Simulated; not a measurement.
# Zr4CuS8: the cost of one run

Program: an electronic-structure code. Level of theory: DFT PBE+D3(BJ), scalar-relativistic, plane waves, PAW. These are calculated values, not measurements.

2 further runs of the same task are left out: 2 set aside as unsound or not needed.

### Step 1. The structure to begin with

It takes space group P3m1 (No. 156, trigonal). The conventional cell has a = 7.083 Å, b = 7.083 Å, c = 20.451 Å, α = 90.00°, β = 90.00°, γ = 120.00°. Around Zr (site symmetry m) lie 6 S at 2.58 Å. Zr (site symmetry 3m) is surrounded by 6 S at 2.58 Å. S (site symmetry 3m) has 3 Zr at 2.58 Å and 1 Cu at 3.30 Å in its first shell of neighbours. Around S (site symmetry m) lie 3 Zr at 2.58 Å. Around S (site symmetry 3m) lie 3 Zr at 2.58 Å. Around Cu (site symmetry 3m) lie 1 S at 3.30 Å.

As a file:

```
Zr S Cu
1.0
     7.08345    0.00000    0.00000
    -3.54172    6.13444    0.00000
     0.00000    0.00000   20.45141
Zr S Cu
4 8 1
Direct
  0.00000 0.00000 0.27263
  0.00000 0.50000 0.27263
  0.50000 0.00000 0.27263
  0.50000 0.50000 0.27263
  0.16667 0.33333 0.34968
  0.16667 0.83333 0.34968
  0.66667 0.33333 0.34968
  0.66667 0.83333 0.34968
  0.16667 0.33333 0.19559
  0.16667 0.83333 0.19559
  0.66667 0.33333 0.19559
  0.66667 0.83333 0.19559
  0.16667 0.33333 0.51104
```

This is the geometry at the first point of the grid.

### Step 2. Setting up the map

Atoms count from 1 in the order of the input.

Cu is moved over the surface cell at a fixed height above a rigid substrate; the origin of the map has the adsorbate above S5; the height is held at 3.30 Å.

The axes are (1) position of Cu13 along the first surface vector, from above S5: 6 values from 0.000 to 0.833, periodic; (2) position of Cu13 along the second surface vector, from above S5: 6 values from 0.000 to 0.833, periodic.

Nothing else is relaxed. Points are written as (first, second).

The two vectors of the plane (Å): (3.542, 0.000, 0.000); (-1.771, 3.067, 0.000).

### Step 3. Point (0/6, 0/6) of the map's two axes

The cell repeats along c, and a dipole correction in the vacuum removes the field between the copies.

Contents of input.yaml:

```yaml
crystal:
  lattice:
    - [7.0834467283, 1.0e-10, 0.0]
    - [-3.5417233642, 6.134444813, 0.0]
    - [0.0, 0.0, 20.4514113258]
  atoms:
    - { symbol: Zr, position: [0.0, 0.0, 0.2726318284] }
    - { symbol: Zr, position: [0.0, 0.5, 0.2726318284] }
    - { symbol: Zr, position: [0.5, 0.0, 0.2726318284] }
    - { symbol: Zr, position: [0.5, 0.5, 0.2726318284] }
    - { symbol: S, position: [0.1666666667, 0.3333333333, 0.3496781328] }
    - { symbol: S, position: [0.1666666667, 0.8333333333, 0.3496781328] }
    - { symbol: S, position: [0.6666666667, 0.3333333333, 0.3496781328] }
    - { symbol: S, position: [0.6666666667, 0.8333333333, 0.3496781328] }
    - { symbol: S, position: [0.1666666667, 0.3333333333, 0.195585524] }
    - { symbol: S, position: [0.1666666667, 0.8333333333, 0.195585524] }
    - { symbol: S, position: [0.6666666667, 0.3333333333, 0.195585524] }
    - { symbol: S, position: [0.6666666667, 0.8333333333, 0.195585524] }
    - { symbol: Cu, position: [0.1666666667, 0.3333333333, 0.5110361901], spin: 1.0 }
basis:
  ecutwfc: 420
kpoints:
  mp_grid: { grid: [6, 6, 1] }
hamiltonian:
  xc: pbe
  pseudopotentials: { kind: paw, paw: { folder: soft_1 } }
  dispersion: d3bj
scf:
  occupations: { method: gaussian, width: 0.05 }
output:
  forces: true
  eigenvalues: true
  populations: true
magnetization:
  spin_polarized: true
efield:
  axis: 3
  dipole_correction: true
  ramp_width: 0.04
```

The run is started by

```console
dft run input.yaml --threads 2 --pin off --max-ram 6144MiB --backend cpu --events-out ev --progress --plain --runs-dir out
```

**Question.** How long does this run take on 2 threads of AMD EPYC 9R45 (Zen 5), shared host, and how much memory does it need?

About 29 s, with a peak of 1.6 GiB.
